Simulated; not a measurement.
# ZrTi2Si2: a trial structure relaxed

Where does this trial cell of ZrTi2Si2 go when cell and atoms are let free?

Program: an electronic-structure code. Level of theory: DFT PBE, scalar-relativistic, plane waves, PAW. These are calculated values, not measurements.

2 further runs of the same task are left out: 1 that didn't finish, 1 set aside as unsound or not needed.

## Step 1: The starting structure

It takes space group P6/mmm (No. 191, hexagonal). Conventional cell: a = 3.694 Å, b = 3.694 Å, c = 6.241 Å, α = 90.00°, β = 90.00°, γ = 120.00°. Zr (site symmetry 6/mmm) is surrounded by 2 Si at 1.61 Å. Ti (site symmetry -6m2) has 3 Ti at 2.13 Å and 3 Zr at 2.13 Å and 6 Si at 2.67 Å as nearest neighbours. Si (site symmetry 6mm) has 1 Zr at 1.61 Å as nearest neighbours.

Coordinates:

```
Zr Ti Si
1.0
     3.69408    0.00000    0.00000
    -1.84704    3.19916    0.00000
     0.00000    0.00000    6.24107
Zr Ti Si
1 2 2
Direct
  0.00000 0.00000 0.50000
  0.33333 0.66667 0.50000
  0.66667 0.33333 0.50000
  0.00000 0.00000 0.24247
  0.00000 0.00000 0.75753
```

The cell is invented: random cell by space group and Wyckoff sites (P6/mmm, No. 191). The dimensions are guesses.

## Step 2: A first look at the guess

File input.yaml:

```yaml
crystal:
  lattice:
    - [3.69407687, 0.0, 0.0]
    - [-1.84703844, 3.19916441, 0.0]
    - [0.0, 0.0, 6.24107063]
  atoms:
    - { symbol: Zr, position: [0.0, 0.0, 0.5] }
    - { symbol: Ti, position: [0.33333333, 0.66666667, 0.5] }
    - { symbol: Ti, position: [0.66666667, 0.33333333, 0.5] }
    - { symbol: Si, position: [0.0, 0.0, 0.24246507] }
    - { symbol: Si, position: [0.0, 0.0, 0.75753493] }
basis:
  ecutwfc: 420
kpoints:
  mp_grid: { grid: [6, 6, 4] }
hamiltonian:
  xc: pbe
scf:
  occupations: { method: gaussian, width: 0.1 }
  lower_state_search: "off"
output:
  forces: true
  stress: true
  eigenvalues: true
```

Started as:

```
$ dft run input.yaml --threads 1 --pin off --max-ram 2560MiB --backend cpu --events-out ev --progress --plain --runs-dir out
```

Standard output, cut to the lines that bear on the results:

```text
[...]
SCF converged after 9 iterations
Free energy (F): -10416.920704 eV
[...]
E sigma→0 (E₀):  -10416.917541 eV
Entropy (-TS):   -0.006328 eV (-1.266 meV/atom)
Fermi energy:    14.299508 eV
[...]
--- Forces (eV/Å), atoms counted from 1 ---
  atom   1  Zr     0.00000000     0.00000000     0.00000000
  atom   2  Ti     0.00000000    -0.00000000     0.00000000
  atom   3  Ti    -0.00000000     0.00000000     0.00000000
  atom   4  Si     0.00000000     0.00000000   -42.20808162
  atom   5  Si    -0.00000000    -0.00000000    42.20808162
[...]
--- Stress (GPa, compression-positive) ---
      120.730254      -0.000000       0.000000
        0.000000     120.730254       0.000000
        0.000000       0.000000     279.393245
  P = ⅓ Tr σ = 173.6179 GPa (1736.179 kbar)
--- Band table (eV; the first three rows and the last of 21) ---
  k-point 0: bands = ["-42.9221", "-41.1487", "-34.6847", "-20.2724", "-20.2724", "-19.0796", "-18.8169", "-18.8169", "-17.6646", "-15.6553", "-11.5901", "-11.5901", "4.6687", "8.1288", "8.6605", "8.6605", "10.6546", "12.1352", "12.1352", "12.4725", "15.0700", "15.0700", "15.6311", [...]
[...]
```

Wall time 4.3 s (1 thread of Arm Neoverse V1, shared host); peak memory 0.36 GiB.

The probe gives pressure 173.6 GPa, largest force 42.21 eV/Å, gap on this mesh none (metal). A guess like this is first relaxed loosely on the coarse mesh.

## Step 3: A loose first relaxation

input.yaml, as its differences from that of step 2:

```diff
@@ -24 +24,6 @@
   eigenvalues: true
+relax:
+  adjacent_minimum: "off"
+  f_tol: 0.04
+  max_steps: 70
+  cell: { stress_tol: 0.4 }
```

Started as:

```
$ dft run input.yaml --threads 1 --pin off --max-ram 2560MiB --backend cpu --events-out ev --progress --plain --runs-dir out
```

Standard output:

```text
Warning: RAYON_NUM_THREADS=1 ignored (pool sized by the plan → 1); use --threads N
Engine: dft, aarch64-unknown-linux-gnu
Pseudopotentials: kind: paw
Pseudopotential: Zr, paw, valence charge 12, recommended cutoff 420 eV (normal), Zr.paw
Pseudopotential: Ti, paw, valence charge 12, recommended cutoff 420 eV (normal), Ti.paw
Pseudopotential: Si, paw, valence charge 4, recommended cutoff 420 eV (normal), Si.paw
Functional definition: PBE
  parameter kappa = 0.804
  parameter beta = 0.06672455060314922
  exchange = pbe_x(kappa = kappa, mu = beta*pi^2/3)
  correlation = pbe_c(beta = beta)
Crystal: 5 atoms, lattice volume = 73.757 Å³
Basis set: ecut = 420 eV, 1449 PW (Γ), exchange–correlation on 50×50×90 points (8 copies of the dense FFT grid, shifted against one another)
Bands: 27, of which v1, the nominal top of the filled ones, is band 22 counted from 1 (21 counted from 0)
Symmetry: 24 space group operations
Space group: P6/mmm (ITA 191), of the structure as read, at distance tolerance 4.2e-5 Å
k-points: 21 of 144
Non-local potential: Zr, projectors of the file, l = 0: 3, l = 1: 2, l = 2: 2, l = 3: 2
Non-local potential: Ti, projectors of the file, l = 0: 3, l = 1: 2, l = 2: 3, l = 3: 1
Non-local potential: Si, projectors of the file, l = 0: 2, l = 1: 2, l = 2: 2
PAW form: soft (Blöchl's): semilocal exchange-correlation on the pseudo side does not see the compensation charge
PAW one-centre angular grid: Zr, 590 points (default); XC on 64 Gauss nodes
PAW one-centre angular grid: Ti, 590 points (default); XC on 64 Gauss nodes
PAW one-centre angular grid: Si, 110 points (default); XC on 64 Gauss nodes
Initial density: superposition of atomic densities (neutral atoms: chi_scale 0, normalization atom), corrected by the library's trained network
Initial wavefunctions: pseudopotential atomic-orbital guess
Functional: x = pbe(κ = 0.804, μ = 0.2195149727645171), c = pbe(β = 0.06672455060314922)
SCF iter   1: F=—  HF=-10420.580245 eV  |F-HF|=—  |Δ(HF+E_count)|=         —  Δρ=1.17e-1  dr2=2.03e1  ethr=1.77e-3  ⟨swp⟩=7.0  Hψ=2928  notcnv=0
preconditioner: auto → LDOS  [metal: Δε(μ)=0.065 eV  Ē_g=6.006 eV  σ=0.100 eV  W_gap=0.35  n_scr=22 (ndim 8)  ℏωp=19.3 eV  f_vac=0.082  D(μ)=3.93/eV (n_scr^D=36)  β→1.0]
SCF iter   2: F=—  HF=-10417.665529 eV  |F-HF|=—  |Δ(HF+E_count)|=    2.91e0  Δρ=5.57e-2  dr2=3.26e0  ethr=1.77e-3  ⟨swp⟩=4.8  Hψ=1738  notcnv=0  defer=12
SCF iter   3: F=—  HF=-10416.928458 eV  |F-HF|=—  |Δ(HF+E_count)|=   7.37e-1  Δρ=7.11e-3  dr2=3.15e-2  ethr=1.77e-3  ⟨swp⟩=3.7  Hψ=1402  notcnv=0  defer=17
SCF iter   4: F=—  HF=-10416.920960 eV  |F-HF|=—  |Δ(HF+E_count)|=   7.50e-3  Δρ=2.41e-3  dr2=4.80e-3  ethr=7.17e-5  ⟨swp⟩=2.5  Hψ=1218  notcnv=0  defer=16
SCF iter   5: F=—  HF=-10416.920980 eV  |F-HF|=—  |Δ(HF+E_count)|=   1.95e-5  Δρ=6.49e-4  dr2=2.01e-4  ethr=1.09e-5  ⟨swp⟩=3.2  Hψ=1177  notcnv=0  defer=16
SCF iter   6: F=—  HF=-10416.920930 eV  |F-HF|=—  |Δ(HF+E_count)|=   4.96e-5  Δρ=1.08e-4  dr2=7.90e-6  ethr=4.58e-7  ⟨swp⟩=2.1  Hψ=1003  notcnv=0  defer=16
SCF iter   7: F=—  HF=-10416.920704 eV  |F-HF|=—  |Δ(HF+E_count)|=   2.26e-4  Δρ=3.14e-5  dr2=7.95e-7  ethr=1.79e-8  ⟨swp⟩=3.4  Hψ=1215  notcnv=0  defer=16
SCF iter   8: F=—  HF=-10416.920704 eV  |F-HF|=—  |Δ(HF+E_count)|=   4.90e-7  Δρ=1.40e-5  dr2=2.67e-7  ethr=2.27e-10  ⟨swp⟩=12.0  Hψ=3251  notcnv=0
SCF iter   9: F=-10416.920704 eV  HF=-10416.920704 eV  |F-HF|=1.05e-8  |Δ(HF+E_count)|=   1.07e-8  Δρ=4.63e-6  dr2=2.24e-8  ethr=2.27e-10  ⟨swp⟩=5.1  Hψ=2010  notcnv=0
SCF 1 converged in 9 iterations: F = -10416.920704 eV  dr2 = 2.24e-8
relax step   1: F+E_penalty+E_count = -10416.92070448 eV  Δ(F+E_penalty+E_count) = +0.000e0 eV  max|allowed force component| = 4.221e1 eV/Å  Δτ_max = 0.0000 Å  P = +173.618 GPa  Ω = 73.757 Å³  (9 SCF iters, dr2 threshold 1.00e-7 eV, accepted)
Crystal: 5 atoms, lattice volume = 79.855 Å³
Basis set: ecut = 420 eV, 1581 PW (Γ), exchange–correlation on 50×50×90 points (8 copies of the dense FFT grid, shifted against one another)
Initial density: handed on by an earlier stage of this run
Initial wavefunctions: those handed on with the density
SCF iter   1: F=—  HF=-10434.606081 eV  |F-HF|=—  |Δ(HF+E_count)|=         —  Δρ=5.43e-2  dr2=8.86e0  ethr=3.10e-3  ⟨swp⟩=7.6  Hψ=2875  notcnv=0
preconditioner: auto → LDOS  [metal: Δε(μ)=0.022 eV  Ē_g=5.228 eV  σ=0.100 eV  W_gap=0.12  n_scr=22 (ndim 8)  ℏωp=18.6 eV  f_vac=0.051  D(μ)=4.49/eV (n_scr^D=36)  β→1.0]
SCF iter   2: F=—  HF=-10433.421466 eV  |F-HF|=—  |Δ(HF+E_count)|=    1.18e0  Δρ=2.60e-2  dr2=5.05e-1  ethr=3.10e-3  ⟨swp⟩=3.2  Hψ=1387  notcnv=0  defer=8
SCF iter   3: F=—  HF=-10433.267816 eV  |F-HF|=—  |Δ(HF+E_count)|=   1.54e-1  Δρ=8.25e-3  dr2=8.47e-2  ethr=1.15e-3  ⟨swp⟩=2.8  Hψ=1187  notcnv=0  defer=9
SCF iter   4: F=—  HF=-10433.250270 eV  |F-HF|=—  |Δ(HF+E_count)|=   1.75e-2  Δρ=1.63e-3  dr2=3.69e-3  ethr=1.93e-4  ⟨swp⟩=2.1  Hψ=830  notcnv=0  defer=8
SCF iter   5: F=—  HF=-10433.249884 eV  |F-HF|=—  |Δ(HF+E_count)|=   3.87e-4  Δρ=3.29e-4  dr2=1.36e-4  ethr=8.38e-6  ⟨swp⟩=2.0  Hψ=741  notcnv=0  defer=8
SCF iter   6: F=—  HF=-10433.249695 eV  |F-HF|=—  |Δ(HF+E_count)|=   1.88e-4  Δρ=8.51e-5  dr2=1.59e-5  ethr=3.08e-7  ⟨swp⟩=2.3  Hψ=871  notcnv=0  defer=8
SCF iter   7: F=-10433.249694 eV  HF=-10433.249694 eV  |F-HF|=1.95e-8  |Δ(HF+E_count)|=   1.43e-6  Δρ=9.21e-6  dr2=6.72e-8  ethr=1.14e-9  ⟨swp⟩=8.1  Hψ=3240  notcnv=0
SCF 2 converged in 7 iterations: F = -10433.249694 eV  dr2 = 6.72e-8
relax step   2: F+E_penalty+E_count = -10433.24969362 eV  Δ(F+E_penalty+E_count) = -1.633e1 eV  max|allowed force component| = 1.711e1 eV/Å  Δτ_max = 0.1983 Å  P = +97.522 GPa  Ω = 79.855 Å³  energy of the carried Pulay correction = -5.534e-3 eV  (7 SCF iters, dr2 threshold 5.00e-7 eV, accepted)
Crystal: 5 atoms, lattice volume = 89.422 Å³
Basis set: ecut = 420 eV, 1761 PW (Γ), exchange–correlation on 50×50×90 points (8 copies of the dense FFT grid, shifted against one another)
SCF iter   1: F=—  HF=-10442.432303 eV  |F-HF|=—  |Δ(HF+E_count)|=         —  Δρ=5.47e-2  dr2=1.55e1  ethr=3.10e-3  ⟨swp⟩=7.5  Hψ=2521  notcnv=0
preconditioner: auto → LDOS  [insulator: Δε(μ)=0.154 eV  Ē_g=4.990 eV  σ=0.100 eV  W_gap=0.56  n_scr=22 (ndim 8)  ℏωp=17.6 eV  f_vac=0.054  D(μ)=3.48/eV (n_scr^D=34)  ε∞_Penn≈13.4  β→1.0]
SCF iter   2: F=—  HF=-10441.057783 eV  |F-HF|=—  |Δ(HF+E_count)|=    1.37e0  Δρ=3.06e-2  dr2=1.28e0  ethr=3.10e-3  ⟨swp⟩=4.0  Hψ=1448  notcnv=0  defer=4
SCF iter   3: F=—  HF=-10440.810082 eV  |F-HF|=—  |Δ(HF+E_count)|=   2.48e-1  Δρ=1.25e-2  dr2=1.75e-1  ethr=2.91e-3  ⟨swp⟩=2.7  Hψ=1037  notcnv=0  defer=3
SCF iter   4: F=—  HF=-10440.784627 eV  |F-HF|=—  |Δ(HF+E_count)|=   2.55e-2  Δρ=3.34e-3  dr2=1.19e-2  ethr=3.97e-4  ⟨swp⟩=2.1  Hψ=940  notcnv=0  defer=3
SCF iter   5: F=—  HF=-10440.783811 eV  |F-HF|=—  |Δ(HF+E_count)|=   8.16e-4  Δρ=7.65e-4  dr2=1.27e-3  ethr=2.71e-5  ⟨swp⟩=2.0  Hψ=686  notcnv=0  defer=3
SCF iter   6: F=—  HF=-10440.783763 eV  |F-HF|=—  |Δ(HF+E_count)|=   4.80e-5  Δρ=2.67e-4  dr2=1.77e-4  ethr=2.89e-6  ⟨swp⟩=1.5  Hψ=585  notcnv=0  defer=3
SCF iter   7: F=—  HF=-10440.783716 eV  |F-HF|=—  |Δ(HF+E_count)|=   4.65e-5  Δρ=4.84e-5  dr2=6.28e-6  ethr=4.03e-7  ⟨swp⟩=2.0  Hψ=676  notcnv=0  defer=3
SCF iter   8: F=-10440.783716 eV  HF=-10440.783716 eV  |F-HF|=2.14e-7  |Δ(HF+E_count)|=   3.06e-7  Δρ=1.04e-5  dr2=2.64e-7  ethr=1.14e-9  ⟨swp⟩=6.5  Hψ=3096  notcnv=0
SCF 3 converged in 8 iterations: F = -10440.783716 eV  dr2 = 2.64e-7
relax step   3: F+E_penalty+E_count = -10440.78371578 eV  Δ(F+E_penalty+E_count) = -7.534e0 eV  max|allowed force component| = 9.807e0 eV/Å  Δτ_max = 0.1146 Å  P = +56.995 GPa  Ω = 89.422 Å³  energy of the carried Pulay correction = -1.339e-2 eV  (8 SCF iters, dr2 threshold 5.00e-7 eV, accepted)
[... from here on, the SCF cycles and remarks between the steps are left out ...]
relax step   4: F+E_penalty+E_count = -10445.47777443 eV  Δ(F+E_penalty+E_count) = -4.694e0 eV  max|allowed force component| = 4.193e0 eV/Å  Δτ_max = 0.1294 Å  P = +32.268 GPa  Ω = 99.636 Å³  energy of the carried Pulay correction = -2.083e-2 eV  (8 SCF iters, dr2 threshold 5.00e-7 eV, accepted)
relax step   5: F+E_penalty+E_count = -10447.67430448 eV  Δ(F+E_penalty+E_count) = -2.197e0 eV  max|allowed force component| = 9.265e-1 eV/Å  Δτ_max = 0.0769 Å  P = +16.389 GPa  Ω = 111.327 Å³  energy of the carried Pulay correction = -2.836e-2 eV  (9 SCF iters, dr2 threshold 5.00e-7 eV, accepted)
relax step   6: F+E_penalty+E_count = -10448.52531711 eV  Δ(F+E_penalty+E_count) = -8.510e-1 eV  max|allowed force component| = 4.121e-1 eV/Å  Δτ_max = 0.0093 Å  P = +3.668 GPa  Ω = 124.980 Å³  energy of the carried Pulay correction = -3.608e-2 eV  (8 SCF iters, dr2 threshold 5.00e-7 eV, accepted)
relax step   7: F+E_penalty+E_count = -10448.60653962 eV  Δ(F+E_penalty+E_count) = -8.122e-2 eV  max|allowed force component| = 4.020e-1 eV/Å  Δτ_max = 0.0227 Å  P = +0.273 GPa  Ω = 129.518 Å³  energy of the carried Pulay correction = -3.842e-2 eV  (7 SCF iters, dr2 threshold 5.00e-7 eV, accepted)
relax step   8: F+E_penalty+E_count = -10448.60892087 eV  Δ(F+E_penalty+E_count) = -2.381e-3 eV  max|allowed force component| = 1.541e-1 eV/Å  Δτ_max = 0.0154 Å  P = +0.303 GPa  Ω = 129.578 Å³  energy of the carried Pulay correction = -3.845e-2 eV  (5 SCF iters, dr2 threshold 5.00e-7 eV, accepted)
relax step   9: F+E_penalty+E_count = -10448.61271494 eV  Δ(F+E_penalty+E_count) = -3.794e-3 eV  max|allowed force component| = 2.255e-2 eV/Å  Δτ_max = 0.0037 Å  P = -0.101 GPa  Ω = 130.041 Å³  energy of the carried Pulay correction = -3.868e-2 eV  (5 SCF iters, dr2 threshold 5.00e-7 eV, accepted)
relax step  10: F+E_penalty+E_count = -10449.19151088 eV  Δ(F+E_penalty+E_count) = -5.788e-1 eV  max|allowed force component| = 2.788e-2 eV/Å  Δτ_max = 0.0000 Å  P = +5.383 GPa  Ω = 130.041 Å³  stress off target by 6.76e0 GPa  SCF on the basis re-selected at this cell (its energy is not comparable with the rows above)  (8 SCF iters)
relax step  11: F+E_penalty+E_count = -10449.42510178 eV  Δ(F+E_penalty+E_count) = -2.336e-1 eV  max|allowed force component| = 9.486e-4 eV/Å  Δτ_max = 0.0006 Å  P = +1.858 GPa  Ω = 139.183 Å³  energy of the carried Pulay correction = -1.517e-3 eV  (8 SCF iters, dr2 threshold 5.00e-7 eV, accepted)
relax step  12: F+E_penalty+E_count = -10449.45448528 eV  Δ(F+E_penalty+E_count) = -2.938e-2 eV  max|allowed force component| = 2.025e-2 eV/Å  Δτ_max = 0.0002 Å  P = -0.481 GPa  Ω = 147.399 Å³  energy of the carried Pulay correction = -3.583e-3 eV  (8 SCF iters, dr2 threshold 5.00e-7 eV, accepted)
relax step  13: F+E_penalty+E_count = -10449.46365577 eV  Δ(F+E_penalty+E_count) = -9.170e-3 eV  max|allowed force component| = 1.897e-3 eV/Å  Δτ_max = 0.0004 Å  P = -0.004 GPa  Ω = 145.274 Å³  energy of the carried Pulay correction = -3.064e-3 eV  (6 SCF iters, dr2 threshold 5.00e-7 eV, accepted)
Basis set: ecut = 420 eV, 2821 PW (Γ), exchange–correlation on 72×72×100 points (8 copies of the dense FFT grid, shifted against one another)
iter 1 solved again at ethr=4.11e-7 eV; its pass at ethr=3.10e-3 eV (dr2=1.81e-4 eV) is discarded
SCF iter   1: F=—  HF=-10449.465000 eV  |F-HF|=—  |Δ(HF+E_count)|=         —  Δρ=2.51e-4  dr2=3.70e-6  ethr=4.11e-7  ⟨swp⟩=3.9  Hψ=4280  notcnv=0
preconditioner: auto → LDOS  [metal: Δε(μ)=0.009 eV  Ē_g=3.300 eV  σ=0.100 eV  W_gap=0.05  n_scr=22 (ndim 8)  ℏωp=13.8 eV  f_vac=0.091  D(μ)=4.91/eV (n_scr^D=34)  β→1.0]
SCF iter   2: F=—  HF=-10449.466149 eV  |F-HF|=—  |Δ(HF+E_count)|=   1.15e-3  Δρ=5.91e-5  dr2=1.04e-5  ethr=8.41e-9  ⟨swp⟩=2.5  Hψ=1059  notcnv=0
SCF iter   3: F=—  HF=-10449.466148 eV  |F-HF|=—  |Δ(HF+E_count)|=   8.46e-7  Δρ=1.03e-5  dr2=3.17e-7  ethr=8.41e-9  ⟨swp⟩=2.0  Hψ=724  notcnv=0
SCF iter   4: F=—  HF=-10449.466148 eV  |F-HF|=—  |Δ(HF+E_count)|=   3.46e-8  Δρ=7.91e-6  dr2=1.91e-7  ethr=7.21e-10  ⟨swp⟩=2.0  Hψ=767  notcnv=0
SCF iter   5: F=—  HF=-10449.466148 eV  |F-HF|=—  |Δ(HF+E_count)|=   1.96e-8  Δρ=2.92e-6  dr2=2.08e-8  ethr=4.34e-10  ⟨swp⟩=2.0  Hψ=668  notcnv=0
SCF iter   6: F=-10449.466148 eV  HF=-10449.466148 eV  |F-HF|=2.56e-10  |Δ(HF+E_count)|=   1.70e-9  Δρ=4.06e-7  dr2=4.17e-10  ethr=7.27e-12  ⟨swp⟩=3.8  Hψ=2083  notcnv=0
SCF 14 converged in 6 iterations: F = -10449.466148 eV  dr2 = 4.17e-10
relax step  14: F+E_penalty+E_count = -10449.46614795 eV  Δ(F+E_penalty+E_count) = -2.492e-3 eV  max|allowed force component| = 1.635e-3 eV/Å  Δτ_max = 0.0000 Å  P = +0.000 GPa  Ω = 145.274 Å³  stress off target by 7.07e-2 GPa  SCF on the basis re-selected at this cell (its energy is not comparable with the rows above)  (6 SCF iters)
basis re-selected at this cell: Δ(F+E_penalty+E_count) = -2.492e-3 eV, ΔP = +0.004 GPa vs the last step (what re-selecting the basis moved, of the pressure what is left beyond the Pulay correction that the steps carried, after the strain that the cell walked since its last selection, with what the two solves' SCF thresholds leave and, on support functions, any second-order correction that the steps lacked; it is no measure of the basis error at this ecutwfc). The dense FFT grid was sized anew with the basis: this SCF ran on 36×36×50 points, the steps before it on 32×32×48, so part of this shift can come from that change (see relax.cell in the input reference). This SCF's stress stands 7.07e-2 GPa from its target on what of the cell is left free (relax.cell.stress_tol is 4.00e-1 GPa) and its largest allowed force component is 1.64e-3 eV/Å (relax.f_tol is 4.00e-2 eV/Å): within both
SCF converged after 6 iterations
Free energy (F): -10449.466148 eV
Harris-Foulkes:  -10449.466148 eV  (|F-HF|=2.56e-10)
Internal energy: -10449.441602 eV  (E = F + TS)
E sigma→0 (E₀):  -10449.453875 eV
Entropy (-TS):   -0.024546 eV (-4.909 meV/atom)
Fermi energy:    5.694464 eV
--- Per-component energies (eV) ---
  E_band       = -683.869382
  E_kinetic    = 954.093241
  E_local      = -5412.799231  (includes V_loc(G=0)·N_el)
  E_nonlocal   = 153.145207
  E_hartree    = 2286.029057
  E_xc         = -461.987949
  E_vxc        = -521.458300  (∫ρ·V_xc dr)
  E_paw        = -6075.655767  (= ΣΔE_a)
  E_vpaw       = -428.909191  (= ΣTr[D̂ρ^β])
  E_aug_tail   = 0.000298  (compensation charges beyond the density's cutoff)
  E_ewald      = -1892.266459
  E_smearing   = -0.024546  (= −TS)
  E_closure    = 0.000000  (closes the sum)
  Σ components = -10449.466148   (vs F -10449.466148, Δ=0.00e0)
--- Forces (eV/Å), atoms counted from 1 ---
  atom   1  Zr    -0.00000000    -0.00000000     0.00000000
  atom   2  Ti     0.00000000    -0.00000000     0.00000000
  atom   3  Ti    -0.00000000     0.00000000    -0.00000000
  atom   4  Si    -0.00000000     0.00000000    -0.00163512
  atom   5  Si     0.00000000    -0.00000000     0.00163512
  max |Σ_I F_I| component: 9.25e-18 eV/Å
--- Stress (GPa, compression-positive) ---
       -0.034823      -0.000000      -0.000000
       -0.000000      -0.034823      -0.000000
       -0.000000      -0.000000       0.070687
  P = ⅓ Tr σ = 0.0003 GPa (0.003 kbar)
--- Band table (eV; the first three rows and the last of 21) ---
  k-point 0: bands = ["-51.5316", "-51.4323", "-42.1020", "-28.0300", "-27.9460", "-27.8199", "-27.8199", "-27.4973", "-27.4973", "-20.3669", "-20.3008", "-20.3008", "-2.9775", "0.7116", "1.3879", "3.2843", "5.0030", "5.0030", "5.2181", "5.2181", "5.4663", "5.4663", "5.5940", "5.5940", "6.2360", "6.4852", "6.4852"]
  k-point 1: bands = ["-51.5316", "-51.4323", "-42.1020", "-28.0300", "-27.9460", "-27.8199", "-27.8199", "-27.4973", "-27.4973", "-20.3670", "-20.3008", "-20.3008", "-2.8510", "-0.1362", "2.0675", "3.6440", "4.6859", "4.6859", "5.4696", "5.4696", "5.5537", "5.5537", "5.5887", "5.5887", "6.2869", "6.7044", "6.7044"]
  k-point 2: bands = ["-51.5316", "-51.4323", "-42.1020", "-28.0300", "-27.9459", "-27.8198", "-27.8198", "-27.4973", "-27.4973", "-20.3671", "-20.3008", "-20.3008", "-2.6920", "-0.6542", "2.3106", "4.1594", "4.5354", "4.5354", "5.4733", "5.4733", "5.5830", "5.5830", "5.6930", "5.6930", "6.3116", "6.7725", "6.7725"]
  k-point 20: bands = ["-51.4818", "-51.4818", "-42.1064", "-27.9876", "-27.9876", "-27.8572", "-27.6637", "-27.6637", "-27.4316", "-20.3695", "-20.3069", "-20.3069", "-2.4469", "-0.0296", "3.3709", "3.3709", "3.4010", "3.4010", "4.0891", "4.1537", "5.3227", "5.3227", "6.2403", "6.2403", "6.4118", "6.6351", "6.8333"]
--- Relaxed structure (12 steps of the walk, 12 accepted, 2 SCFs on fresh bases) ---
  F+E_penalty+E_count = -10449.46614795 eV   max|allowed force component| = 1.635e-3 eV/Å   (the final SCF, on the basis selected at the relaxed cell)
  cell:  # Å, volume = 145.2744 Å³
    - [4.829135859477067, 3.773747791430113e-9, -3.5343100853660925e-34]
    - [-2.414567933006695, 4.182154330746665, -1.6842522964679827e-33]
    - [-2.3168053255127225e-33, -3.63045782966942e-33, 7.193158333634761]
  atoms:
    - { symbol: Zr, position: [3.896902074709396e-35, -2.069410426108118e-34, 0.5] }
    - { symbol: Ti, position: [0.33333333333333326, 0.6666666666666666, 0.5] }
    - { symbol: Ti, position: [0.6666666666666665, 0.3333333333333334, 0.5] }
    - { symbol: Si, position: [2.988361763700184e-34, 1.4172325919124506e-34, 0.15589844876245942] }
    - { symbol: Si, position: [9.332618245150208e-35, -3.561894309416918e-34, 0.8441015512375407] }
```

Run time: 63 s. Hardware: 1 thread of Arm Neoverse V1, shared host; peak memory 0.44 GiB.

Step by step:

```csv
step,E - E(step 1) (eV/cell),largest force component (eV/Å),pressure (GPa),volume (Å³)
1,0.0000,42.2081,173.62,73.76
2,-16.3290,17.1091,97.52,79.85
3,-23.8630,9.8068,57.00,89.42
4,-28.5571,4.1931,32.27,99.64
5,-30.7536,0.9265,16.39,111.33
6,-31.6046,0.4121,3.67,124.98
7,-31.6858,0.4020,0.27,129.52
8,-31.6882,0.1541,0.30,129.58
9,-31.6920,0.0226,-0.10,130.04
10,-32.2708,0.0279,5.38,130.04
11,-32.5044,0.0009,1.86,139.18
12,-32.5338,0.0203,-0.48,147.40
13,-32.5430,0.0019,0.00,145.27
14,-32.5454,0.0016,0.00,145.27
```

Step 1 is the start. Steps 10, 14 each repeat the geometry before them on a plane-wave basis chosen anew, so the energy can jump there without any move.

|  | before | after | change |
| --- | --- | --- | --- |
| a (Å) | 3.694 | 4.829 | +30.7 % |
| b (Å) | 3.694 | 4.829 | +30.7 % |
| c (Å) | 6.241 | 7.193 | +15.3 % |
| volume (Å³/atom) | 14.75 | 29.05 | +97.0 % |
| shortest distance (Å) | 1.607 | 2.243 | +39.5 % |
| space group (0.01 Å) | P6/mmm | P6/mmm | same |

Forces and stress were held to the start's 24 operations: a distortion of lower symmetry was not tested.

(Continued in part 2 of 2.)
